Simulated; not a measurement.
# Rb2ZrO3: a trial structure relaxed, part 3 of 4

Aim: relax Rb2ZrO3 from this start, MAX phase (312) type (P6_3/mmc, No. 194), and see where it ends.

DFT PBE, scalar-relativistic, plane waves, PAW. The steps go on from the part before.

### 4 Full relaxation

Input file input.yaml:

```yaml
crystal:
  lattice:
    - [3.305953176, 0.0, 0.0]
    - [-1.652976588, 2.8630394342, 0.0]
    - [0.0, 0.0, 22.2505531796]
  atoms:
    - { symbol: Rb, position: [0.3333333333, 0.6666666667, 0.9190315215] }
    - { symbol: Rb, position: [0.6666666667, 0.3333333333, 0.4190315215] }
    - { symbol: Rb, position: [0.6666666667, 0.3333333333, 0.0809684785] }
    - { symbol: Rb, position: [0.3333333333, 0.6666666667, 0.5809684785] }
    - { symbol: Zr, position: [0.0, 0.0, 0.25] }
    - { symbol: Zr, position: [0.0, 0.0, 0.75] }
    - { symbol: O, position: [0.0, 0.0, 0.5] }
    - { symbol: O, position: [0.0, 0.0, 0.0] }
    - { symbol: O, position: [0.3333333333, 0.6666666667, 0.3035587932] }
    - { symbol: O, position: [0.6666666667, 0.3333333333, 0.8035587932] }
    - { symbol: O, position: [0.6666666667, 0.3333333333, 0.6964412068] }
    - { symbol: O, position: [0.3333333333, 0.6666666667, 0.1964412068] }
basis:
  ecutwfc: 420
kpoints:
  mp_grid: { grid: [12, 12, 2] }
hamiltonian:
  xc: pbe
scf:
  occupations: { method: gaussian, width: 0.1 }
output:
  forces: true
  stress: true
  eigenvalues: true
relax:
  adjacent_minimum: "off"
  f_tol: 0.01
  max_steps: 80
  cell: { stress_tol: 0.05 }
```

Run with:

```bash
$ dft run input.yaml --threads 1 --pin off --max-ram 2560MiB --backend cpu --events-out ev --progress --plain --runs-dir out
```

The log of the run:

```text
Warning: RAYON_NUM_THREADS=1 ignored (pool sized by the plan → 1); use --threads N
Engine: dft, aarch64-unknown-linux-gnu
Pseudopotentials: kind: paw
Pseudopotential: Rb, paw, valence charge 9, recommended cutoff 420 eV (normal), Rb.paw
Pseudopotential: Zr, paw, valence charge 12, recommended cutoff 420 eV (normal), Zr.paw
Pseudopotential: O, paw, valence charge 6, recommended cutoff 420 eV (normal), O.paw
Functional definition: PBE
  parameter kappa = 0.804
  parameter beta = 0.06672455060314922
  exchange = pbe_x(kappa = kappa, mu = beta*pi^2/3)
  correlation = pbe_c(beta = beta)
Crystal: 12 atoms, lattice volume = 210.603 Å³
Basis set: ecut = 420 eV, 4167 PW (Γ), exchange–correlation on 48×48×300 points (8 copies of the dense FFT grid, shifted against one another)
Bands: 60, of which v1, the nominal top of the filled ones, is band 48 counted from 1 (47 counted from 0)
Symmetry: 24 space group operations
Space group: P63/mmc (ITA 194), of the structure as read, at distance tolerance 5.9e-5 Å
k-points: 38 of 288
Non-local potential: Rb, projectors of the file, l = 0: 3, l = 1: 2, l = 2: 2
Non-local potential: Zr, projectors of the file, l = 0: 3, l = 1: 2, l = 2: 2, l = 3: 2
Non-local potential: O, projectors of the file, l = 0: 2, l = 1: 2, l = 2: 1
PAW form: soft (Blöchl's): semilocal exchange-correlation on the pseudo side does not see the compensation charge
PAW one-centre angular grid: Rb, 110 points (default); XC on 64 Gauss nodes
PAW one-centre angular grid: Zr, 590 points (default); XC on 64 Gauss nodes
PAW one-centre angular grid: O, 110 points (default); XC on 64 Gauss nodes
Initial density: superposition of atomic densities (neutral atoms: chi_scale 0, normalization atom), corrected by the library's trained network
Initial wavefunctions: pseudopotential atomic-orbital guess
Functional: x = pbe(κ = 0.804, μ = 0.2195149727645171), c = pbe(β = 0.06672455060314922)
SCF iter   1: F=—  HF=-24847.723340 eV  |F-HF|=—  |Δ(HF+E_count)|=         —  Δρ=3.51e-2  dr2=1.37e1  ethr=1.77e-3  ⟨swp⟩=6.7  Hψ=9798  notcnv=0  defer=40
preconditioner: auto → Resta (q_TF=auto, 2.393 Å⁻¹)  ε∞=4.7  [insulator: Δε(μ)=0.423 eV  Ē_g=11.239 eV  σ=0.100 eV  W_gap=1.00  n_scr=58 (ndim 8)  ℏωp=21.7 eV  f_vac=0.016  D(μ)=0.02/eV (n_scr^D=0)  ε∞_Penn≈4.7]
SCF iter   2: F=—  HF=-24856.170556 eV  |F-HF|=—  |Δ(HF+E_count)|=    8.45e0  Δρ=1.50e-1  dr2=2.08e2  ethr=1.77e-3  ⟨swp⟩=3.3  Hψ=4569  notcnv=0  defer=108  recentre
preconditioner: auto → LDOS  [metal: Δε(μ)=0.030 eV  Ē_g=10.505 eV  σ=0.100 eV  W_gap=0.17  n_scr=58 (ndim 8)  ℏωp=21.7 eV  f_vac=0.015  D(μ)=8.20/eV (n_scr^D=84)  β→1.0]
SCF iter   3: F=—  HF=-24847.207101 eV  |F-HF|=—  |Δ(HF+E_count)|=    8.96e0  Δρ=6.68e-3  dr2=7.63e-1  ethr=1.77e-3  ⟨swp⟩=3.0  Hψ=4293  notcnv=0  defer=123
SCF iter   4: F=—  HF=-24847.218950 eV  |F-HF|=—  |Δ(HF+E_count)|=   1.18e-2  Δρ=1.65e-2  dr2=2.44e0  ethr=7.95e-4  ⟨swp⟩=1.0  Hψ=2626  notcnv=0  defer=146  recentre
SCF iter   5: F=—  HF=-24847.337258 eV  |F-HF|=—  |Δ(HF+E_count)|=   1.18e-1  Δρ=2.93e-2  dr2=9.13e0  ethr=7.95e-4  ⟨swp⟩=1.0  Hψ=2402  notcnv=0  defer=135
SCF iter   6: F=—  HF=-24847.202533 eV  |F-HF|=—  |Δ(HF+E_count)|=   1.35e-1  Δρ=9.01e-3  dr2=8.86e-1  ethr=7.95e-4  ⟨swp⟩=1.0  Hψ=2297  notcnv=0  defer=135
SCF iter   7: F=—  HF=-24847.193016 eV  |F-HF|=—  |Δ(HF+E_count)|=   9.52e-3  Δρ=2.44e-4  dr2=8.03e-5  ethr=7.95e-4  ⟨swp⟩=1.0  Hψ=2397  notcnv=0  defer=146
SCF iter   8: F=—  HF=-24847.193000 eV  |F-HF|=—  |Δ(HF+E_count)|=   1.60e-5  Δρ=6.34e-4  dr2=4.14e-3  ethr=8.37e-8  ⟨swp⟩=2.0  Hψ=3390  notcnv=0  defer=146
SCF iter   9: F=—  HF=-24847.192979 eV  |F-HF|=—  |Δ(HF+E_count)|=   2.09e-5  Δρ=2.40e-4  dr2=6.70e-4  ethr=8.37e-8  ⟨swp⟩=1.3  Hψ=2094  notcnv=0  defer=146
SCF iter  10: F=—  HF=-24847.192978 eV  |F-HF|=—  |Δ(HF+E_count)|=   1.03e-6  Δρ=1.12e-4  dr2=1.58e-4  ethr=8.37e-8  ⟨swp⟩=1.0  Hψ=2076  notcnv=0  defer=146
SCF iter  11: F=—  HF=-24847.192976 eV  |F-HF|=—  |Δ(HF+E_count)|=   1.38e-6  Δρ=1.47e-5  dr2=1.89e-6  ethr=8.37e-8  ⟨swp⟩=1.0  Hψ=2076  notcnv=0  defer=146
SCF iter  12: F=—  HF=-24847.192976 eV  |F-HF|=—  |Δ(HF+E_count)|=  5.20e-10  Δρ=3.86e-6  dr2=1.37e-7  ethr=1.97e-9  ⟨swp⟩=1.0  Hψ=2076  notcnv=0  defer=146
SCF iter  13: F=-24847.192976 eV  HF=-24847.192976 eV  |F-HF|=2.77e-8  |Δ(HF+E_count)|=  3.71e-10  Δρ=1.72e-6  dr2=2.88e-8  ethr=1.04e-10  ⟨swp⟩=9.8  Hψ=8025  notcnv=0
SCF 1 converged in 13 iterations: F = -24847.192976 eV  dr2 = 2.88e-8
relax step   1: F+E_penalty+E_count = -24847.19297637 eV  Δ(F+E_penalty+E_count) = +0.000e0 eV  max|allowed force component| = 1.503e-2 eV/Å  Δτ_max = 0.0000 Å  P = +0.034 GPa  Ω = 210.603 Å³  (13 SCF iters, dr2 threshold 1.00e-7 eV, accepted)
Crystal: 12 atoms, lattice volume = 211.534 Å³
Basis set: ecut = 420 eV, 4203 PW (Γ), exchange–correlation on 48×48×300 points (8 copies of the dense FFT grid, shifted against one another)
Initial density: handed on by an earlier stage of this run
Initial wavefunctions: those handed on with the density
SCF iter   1: F=—  HF=-24847.242205 eV  |F-HF|=—  |Δ(HF+E_count)|=         —  Δρ=2.01e-2  dr2=4.37e0  ethr=3.10e-3  ⟨swp⟩=5.8  Hψ=4674  notcnv=0  defer=8
preconditioner: auto → LDOS  [metal: Δε(μ)=0.032 eV  Ē_g=11.020 eV  σ=0.100 eV  W_gap=0.18  n_scr=58 (ndim 8)  ℏωp=21.7 eV  f_vac=0.016  D(μ)=11.53/eV (n_scr^D=112)  β→1.0]
SCF iter   2: F=—  HF=-24847.179454 eV  |F-HF|=—  |Δ(HF+E_count)|=   6.28e-2  Δρ=7.02e-3  dr2=5.12e-1  ethr=3.10e-3  ⟨swp⟩=1.0  Hψ=2622  notcnv=0  defer=32
SCF iter   3: F=—  HF=-24847.190569 eV  |F-HF|=—  |Δ(HF+E_count)|=   1.11e-2  Δρ=1.65e-3  dr2=2.62e-2  ethr=5.33e-4  ⟨swp⟩=1.1  Hψ=2086  notcnv=0  defer=59
SCF iter   4: F=—  HF=-24847.190652 eV  |F-HF|=—  |Δ(HF+E_count)|=   8.31e-5  Δρ=4.12e-4  dr2=9.58e-4  ethr=2.73e-5  ⟨swp⟩=1.0  Hψ=2080  notcnv=0  defer=59
SCF iter   5: F=—  HF=-24847.190670 eV  |F-HF|=—  |Δ(HF+E_count)|=   1.82e-5  Δρ=5.61e-5  dr2=1.52e-5  ethr=9.97e-7  ⟨swp⟩=1.0  Hψ=2080  notcnv=0  defer=59
SCF iter   6: F=—  HF=-24847.190757 eV  |F-HF|=—  |Δ(HF+E_count)|=   8.65e-5  Δρ=4.06e-5  dr2=4.02e-6  ethr=1.59e-8  ⟨swp⟩=2.1  Hψ=2894  notcnv=0  defer=59
SCF iter   7: F=—  HF=-24847.190534 eV  |F-HF|=—  |Δ(HF+E_count)|=   2.23e-4  Δρ=2.90e-5  dr2=4.98e-6  ethr=4.19e-9  ⟨swp⟩=1.0  Hψ=2082  notcnv=0  defer=59
SCF iter   8: F=—  HF=-24847.190534 eV  |F-HF|=—  |Δ(HF+E_count)|=   2.51e-8  Δρ=3.51e-6  dr2=2.22e-8  ethr=4.19e-9  ⟨swp⟩=1.0  Hψ=2080  notcnv=0  defer=59
SCF iter   9: F=-24847.190534 eV  HF=-24847.190534 eV  |F-HF|=1.35e-9  |Δ(HF+E_count)|=   1.05e-8  Δρ=9.50e-7  dr2=1.17e-9  ethr=1.47e-11  ⟨swp⟩=10.1  Hψ=9429  notcnv=0
the search or the solves at the SCF's close seem to have found levels that the self-consistency loop had missed (the run counts 2). By its estimate they hold under 1e-12 electrons; where the run keeps them, the occupations were computed again with them
SCF 2 converged in 9 iterations: F = -24847.190534 eV  dr2 = 1.17e-9
relax step   2: F+E_penalty+E_count = -24847.19053386 eV  Δ(F+E_penalty+E_count) = +2.443e-3 eV  max|allowed force component| = 2.941e-2 eV/Å  Δτ_max = 0.0132 Å  P = -0.076 GPa  Ω = 211.534 Å³  energy of the carried Pulay correction = -1.926e-3 eV  (9 SCF iters, dr2 threshold 1.41e-8 eV, rejected (line search))
Crystal: 12 atoms, lattice volume = 210.904 Å³
Basis set: ecut = 420 eV, 4191 PW (Γ), exchange–correlation on 48×48×300 points (8 copies of the dense FFT grid, shifted against one another)
iter 1 solved again at ethr=2.57e-3 eV; its pass at ethr=3.10e-3 eV (dr2=2.47e0 eV) is discarded
SCF iter   1: F=—  HF=-24847.217978 eV  |F-HF|=—  |Δ(HF+E_count)|=         —  Δρ=1.51e-2  dr2=2.48e0  ethr=2.57e-3  ⟨swp⟩=1.2  Hψ=7097  notcnv=0
preconditioner: auto → LDOS  [metal: Δε(μ)=0.022 eV  Ē_g=10.951 eV  σ=0.100 eV  W_gap=0.12  n_scr=58 (ndim 8)  ℏωp=21.7 eV  f_vac=0.014  D(μ)=17.06/eV (n_scr^D=182)  β→1.0]
SCF iter   2: F=—  HF=-24847.183942 eV  |F-HF|=—  |Δ(HF+E_count)|=   3.40e-2  Δρ=1.94e-3  dr2=6.44e-3  ethr=2.57e-3  ⟨swp⟩=1.0  Hψ=2280  notcnv=0
SCF iter   3: F=—  HF=-24847.192711 eV  |F-HF|=—  |Δ(HF+E_count)|=   8.77e-3  Δρ=1.00e-3  dr2=8.70e-3  ethr=6.71e-6  ⟨swp⟩=2.0  Hψ=3396  notcnv=0
SCF iter   4: F=—  HF=-24847.192659 eV  |F-HF|=—  |Δ(HF+E_count)|=   5.13e-5  Δρ=3.08e-4  dr2=4.30e-4  ethr=6.71e-6  ⟨swp⟩=1.0  Hψ=2280  notcnv=0
SCF iter   5: F=—  HF=-24847.192666 eV  |F-HF|=—  |Δ(HF+E_count)|=   6.30e-6  Δρ=8.35e-5  dr2=2.09e-5  ethr=4.48e-7  ⟨swp⟩=1.0  Hψ=2280  notcnv=0
SCF iter   6: F=—  HF=-24847.192734 eV  |F-HF|=—  |Δ(HF+E_count)|=   6.82e-5  Δρ=2.13e-5  dr2=1.20e-6  ethr=2.18e-8  ⟨swp⟩=2.0  Hψ=2841  notcnv=0
SCF iter   7: F=—  HF=-24847.192518 eV  |F-HF|=—  |Δ(HF+E_count)|=   2.16e-4  Δρ=5.29e-6  dr2=7.02e-8  ethr=1.25e-9  ⟨swp⟩=2.0  Hψ=3484  notcnv=0
SCF iter   8: F=—  HF=-24847.192518 eV  |F-HF|=—  |Δ(HF+E_count)|=   6.01e-9  Δρ=4.15e-6  dr2=1.62e-7  ethr=7.31e-11  ⟨swp⟩=2.0  Hψ=3428  notcnv=0
SCF iter   9: F=—  HF=-24847.192518 eV  |F-HF|=—  |Δ(HF+E_count)|=   1.76e-9  Δρ=8.41e-7  dr2=4.63e-9  ethr=7.31e-11  ⟨swp⟩=1.0  Hψ=2280  notcnv=0
SCF iter  10: F=—  HF=-24847.192518 eV  |F-HF|=—  |Δ(HF+E_count)|=  5.09e-11  Δρ=3.21e-7  dr2=4.70e-10  ethr=4.82e-12  ⟨swp⟩=1.0  Hψ=2280  notcnv=0
SCF iter  11: F=-24847.192518 eV  HF=-24847.192518 eV  |F-HF|=2.55e-11  |Δ(HF+E_count)|=  4.37e-11  Δρ=1.25e-7  dr2=6.09e-11  ethr=1.00e-12  ⟨swp⟩=4.2  Hψ=7418  notcnv=0
the search or the solves at the SCF's close seem to have found levels that the self-consistency loop had missed (the run counts 2). By its estimate they hold under 1e-12 electrons; where the run keeps them, the occupations were computed again with them
SCF 3 converged in 11 iterations: F = -24847.192518 eV  dr2 = 6.09e-11
relax step   3: F+E_penalty+E_count = -24847.19251800 eV  Δ(F+E_penalty+E_count) = +4.584e-4 eV  max|allowed force component| = 6.271e-4 eV/Å  Δτ_max = 0.0044 Å  P = -0.002 GPa  Ω = 210.904 Å³  energy of the carried Pulay correction = -6.241e-4 eV  (11 SCF iters, accepted)
Initial wavefunctions: pseudopotential atomic-orbital guess (no wavefunctions were taken with the density)
iter 1 solved again at ethr=2.06e-8 eV; its pass at ethr=3.10e-3 eV (dr2=1.98e-5 eV) is discarded
SCF iter   1: F=—  HF=-24847.193303 eV  |F-HF|=—  |Δ(HF+E_count)|=         —  Δρ=2.60e-5  dr2=1.40e-7  ethr=2.06e-8  ⟨swp⟩=4.1  Hψ=16850  notcnv=0
preconditioner: auto → LDOS  [metal: Δε(μ)=0.002 eV  Ē_g=10.983 eV  σ=0.100 eV  W_gap=0.01  n_scr=58 (ndim 8)  ℏωp=21.7 eV  f_vac=0.015  D(μ)=16.71/eV (n_scr^D=152)  β→1.0]
SCF iter   2: F=—  HF=-24847.193190 eV  |F-HF|=—  |Δ(HF+E_count)|=   1.13e-4  Δρ=5.74e-6  dr2=2.13e-7  ethr=1.45e-10  ⟨swp⟩=2.0  Hψ=4120  notcnv=0
SCF iter   3: F=—  HF=-24847.193190 eV  |F-HF|=—  |Δ(HF+E_count)|=   1.33e-9  Δρ=1.01e-6  dr2=3.36e-9  ethr=1.45e-10  ⟨swp⟩=1.0  Hψ=2280  notcnv=0
SCF iter   4: F=—  HF=-24847.193190 eV  |F-HF|=—  |Δ(HF+E_count)|=   1.12e-9  Δρ=4.86e-7  dr2=1.88e-9  ethr=3.50e-12  ⟨swp⟩=2.0  Hψ=2398  notcnv=0
SCF iter   5: F=—  HF=-24847.193190 eV  |F-HF|=—  |Δ(HF+E_count)|=  3.27e-11  Δρ=1.48e-7  dr2=1.44e-10  ethr=1.96e-12  ⟨swp⟩=1.0  Hψ=2280  notcnv=0
SCF iter   6: F=-24847.193190 eV  HF=-24847.193190 eV  |F-HF|=2.55e-11  |Δ(HF+E_count)|=  3.64e-12  Δρ=6.09e-8  dr2=2.92e-11  ethr=1.00e-12  ⟨swp⟩=5.1  Hψ=7176  notcnv=0
SCF 4 converged in 6 iterations: F = -24847.193190 eV  dr2 = 2.92e-11
relax step   4: F+E_penalty+E_count = -24847.19319010 eV  Δ(F+E_penalty+E_count) = -6.721e-4 eV  max|allowed force component| = 5.545e-4 eV/Å  Δτ_max = 0.0000 Å  P = +0.004 GPa  Ω = 210.904 Å³  stress off target by 2.69e-2 GPa  SCF on the basis re-selected at this cell (its energy is not comparable with the rows above)  (6 SCF iters)
basis re-selected at this cell: Δ(F+E_penalty+E_count) = -6.721e-4 eV, ΔP = +0.005 GPa vs the last step (what re-selecting the basis moved, of the pressure what is left beyond the Pulay correction that the steps carried, after the strain that the cell walked since its last selection, with what the two solves' SCF thresholds leave and, on support functions, any second-order correction that the steps lacked; it is no measure of the basis error at this ecutwfc). This SCF's stress stands 2.69e-2 GPa from its target on what of the cell is left free (relax.cell.stress_tol is 5.00e-2 GPa) and its largest allowed force component is 5.55e-4 eV/Å (relax.f_tol is 1.00e-2 eV/Å): within both
SCF converged after 6 iterations
Free energy (F): -24847.193190 eV
Harris-Foulkes:  -24847.193190 eV  (|F-HF|=2.55e-11)
Internal energy: -24847.109640 eV  (E = F + TS)
E sigma→0 (E₀):  -24847.151415 eV
Entropy (-TS):   -0.083550 eV (-6.963 meV/atom)
Fermi energy:    8.654295 eV
--- Per-component energies (eV) ---
  E_band       = -477.607945
  E_kinetic    = 2489.057970
  E_local      = -6277.512879  (includes V_loc(G=0)·N_el)
  E_nonlocal   = 1136.912555
  E_hartree    = 2096.610372
  E_xc         = -1294.920385
  E_vxc        = -1503.018242  (∫ρ·V_xc dr)
  E_paw        = -17323.497213  (= ΣΔE_a)
  E_vpaw       = -516.282403  (= ΣTr[D̂ρ^β])
  E_aug_tail   = 0.014400  (compensation charges beyond the density's cutoff)
  E_ewald      = -5673.774461
  E_smearing   = -0.083550  (= −TS)
  E_closure    = 0.000000  (closes the sum)
  Σ components = -24847.193190   (vs F -24847.193190, Δ=0.00e0)
--- Forces (eV/Å), atoms counted from 1 ---
  atom   1  Rb     0.00000000    -0.00000000     0.00016428
  atom   2  Rb     0.00000000     0.00000000     0.00016428
  atom   3  Rb     0.00000000     0.00000000    -0.00016428
  atom   4  Rb     0.00000000    -0.00000000    -0.00016428
  atom   5  Zr     0.00000000    -0.00000000     0.00000000
  atom   6  Zr     0.00000000     0.00000000    -0.00000000
  atom   7  O     -0.00000000    -0.00000000     0.00000000
  atom   8  O     -0.00000000     0.00000000     0.00000000
  atom   9  O      0.00000000    -0.00000000    -0.00055453
  atom  10  O      0.00000000     0.00000000    -0.00055453
  atom  11  O     -0.00000000     0.00000000     0.00055453
  atom  12  O     -0.00000000    -0.00000000     0.00055453
  max |Σ_I F_I| component: 6.48e-17 eV/Å
--- Stress (GPa, compression-positive) ---
       -0.007812      -0.000000       0.000000
        0.000000      -0.007812      -0.000000
        0.000000      -0.000000       0.026851
  P = ⅓ Tr σ = 0.0037 GPa (0.037 kbar)
--- Band table (eV; the first three rows and the last of 38) ---
  k-point 0: bands = ["-41.4002", "-41.4002", "-19.5954", "-19.5954", "-19.0941", "-19.0941", "-19.0940", "-19.0940", "-17.8035", "-17.8028", "-17.7496", "-17.7489", "-10.3789", "-10.3781", "-9.0242", "-9.0223", "-6.8266", "-6.8241", "-1.7249", "-1.6866", "-1.1924", "-1.1479", "-0.6673", "-0.6673", "-0.6672", "-0.6672", "-0.6667", "-0.6667", "-0.6666", "-0.6666", "2.7876", "2.8073", "3.8906", "3.8906", "3.8908", "3.8908", "4.8924", "4.8924", "4.8925", "4.8925", "6.1128", "6.1742", "7.8693", "7.9734", "8.7676", "8.7676", "8.7678", "8.7678", "10.0215", "10.1066", "10.7902", "10.8362", "11.8130", "11.8130", "11.8138", "11.8138", "11.9777", "11.9777", "11.9785", "11.9785"]
  k-point 1: bands = ["-41.4002", "-41.4002", "-19.5954", "-19.5954", "-19.0940", "-19.0940", "-19.0940", "-19.0940", "-17.8031", "-17.8031", "-17.7492", "-17.7492", "-10.3785", "-10.3785", "-9.0232", "-9.0232", "-6.8253", "-6.8253", "-1.7065", "-1.7065", "-1.1694", "-1.1694", "-0.6673", "-0.6673", "-0.6673", "-0.6673", "-0.6666", "-0.6666", "-0.6666", "-0.6666", "2.7975", "2.7975", "3.8906", "3.8906", "3.8906", "3.8906", "4.8926", "4.8926", "4.8926", "4.8926", "6.1431", "6.1431", "7.9213", "7.9213", "8.7677", "8.7677", "8.7677", "8.7677", "10.0650", "10.0650", "10.8113", "10.8113", "11.8134", "11.8134", "11.8134", "11.8134", "11.9781", "11.9781", "11.9781", "11.9781"]
  k-point 2: bands = ["-41.3954", "-41.3954", "-19.5818", "-19.5818", "-19.1506", "-19.1506", "-19.1040", "-19.1040", "-17.7757", "-17.7751", "-17.7237", "-17.7231", "-10.3214", "-10.3207", "-9.0493", "-9.0477", "-6.8074", "-6.8053", "-1.6926", "-1.6572", "-1.2540", "-1.2147", "-0.8699", "-0.8682", "-0.7776", "-0.7760", "-0.7173", "-0.7172", "-0.6962", "-0.6961", "2.8643", "2.8773", "3.7699", "3.7705", "3.9636", "3.9637", "4.8130", "4.8158", "4.8254", "4.8254", "6.1784", "6.2127", "7.9525", "8.0220", "8.6528", "8.6683", "8.7565", "8.7565", "10.0161", "10.0302", "10.8453", "10.9279", "11.7199", "11.7598", "11.8308", "11.8314", "11.9464", "11.9713", "12.0976", "12.0984"]
  k-point 37: bands = ["-41.3186", "-41.3186", "-19.7385", "-19.7385", "-19.4983", "-19.4983", "-19.3598", "-19.3598", "-17.2956", "-17.2956", "-17.2955", "-17.2955", "-9.5119", "-9.5119", "-9.4450", "-9.4450", "-6.5621", "-6.5621", "-2.4575", "-2.4575", "-2.4131", "-2.4131", "-2.4079", "-2.4079", "-1.9257", "-1.9257", "-1.2770", "-1.2770", "-1.2714", "-1.2714", "2.9432", "2.9432", "3.8012", "3.8012", "3.8087", "3.8087", "4.2798", "4.2798", "5.1165", "5.1165", "6.0805", "6.0805", "7.9420", "7.9420", "7.9560", "7.9560", "8.1488", "8.1488", "8.6544", "8.6544", "10.3512", "10.3512", "12.2667", "12.2667", "13.3647", "13.3647", "13.7525", "13.7525", "14.5109", "14.5109"]
--- Relaxed structure (3 steps of the walk, 2 accepted, 1 SCFs on fresh bases) ---
  F+E_penalty+E_count = -24847.19319010 eV   max|allowed force component| = 5.545e-4 eV/Å   (the final SCF, on the basis selected at the relaxed cell)
  cell:  # Å, volume = 210.9042 Å³
    - [3.30666732082097, 0.0, 7.134403113271289e-35]
    - [-1.653333660410485, 2.863657901694788, 6.42643046497615e-20]
    - [0.0, 4.994399696679719e-19, 22.272737995631488]
  atoms:
    - { symbol: Rb, position: [0.3333333333333333, 0.6666666666666666, 0.9192313273473254] }
    - { symbol: Rb, position: [0.6666666666666666, 0.3333333333333333, 0.4192313273473252] }
    - { symbol: Rb, position: [0.6666666666666666, 0.3333333333333333, 0.08076867265267486] }
    - { symbol: Rb, position: [0.3333333333333333, 0.6666666666666666, 0.5807686726526748] }
    - { symbol: Zr, position: [-2.8768578544284336e-33, 1.5949107351956797e-33, 0.25] }
    - { symbol: Zr, position: [3.442599775592184e-33, -1.4444474582904269e-33, 0.7500000000000001] }
    - { symbol: O, position: [-6.018531076210112e-36, 7.222237291452134e-35, 0.5] }
    - { symbol: O, position: [1.6637864720880108e-34, 7.121024522870351e-35, 9.016301793533367e-38] }
    - { symbol: O, position: [0.3333333333333333, 0.6666666666666666, 0.3034931151259995] }
    - { symbol: O, position: [0.6666666666666666, 0.3333333333333333, 0.8034931151259997] }
    - { symbol: O, position: [0.6666666666666666, 0.3333333333333333, 0.6965068848740005] }
    - { symbol: O, position: [0.3333333333333333, 0.6666666666666666, 0.1965068848740005] }
```

Run time: 2.2 min. Hardware: 1 thread of Arm Neoverse V1, shared host; peak memory 0.66 GiB.

Step by step:

```
step  energy from step 1 (eV/cell)  largest force component (eV/Å)  pressure (GPa)  volume (Å³)
   1                        0.0000                          0.0150            0.03       210.60
   2                        0.0024                          0.0294           -0.08       211.53
   3                        0.0005                          0.0006            0.00       210.90
   4                       -0.0002                          0.0006            0.00       210.90
```

Step 1 is the start. Step 4 repeats the geometry before it on a plane-wave basis chosen anew for that cell, so its energy need not be comparable with the rows above. Step 2 was tried and not accepted.

|  | before | after | change |
| --- | --- | --- | --- |
| a (Å) | 3.306 | 3.307 | 0.0 % |
| b (Å) | 3.306 | 3.307 | 0.0 % |
| c (Å) | 22.251 | 22.273 | +0.1 % |
| volume (Å³/atom) | 17.55 | 17.58 | +0.1 % |
| shortest distance (Å) | 2.250 | 2.250 | 0.0 % |
| space group (0.01 Å) | P6_3/mmc | P6_3/mmc | same |

Forces and stress were held to the start's 24 operations: a distortion of lower symmetry was not tested.

(Continued in part 4 of 4.)
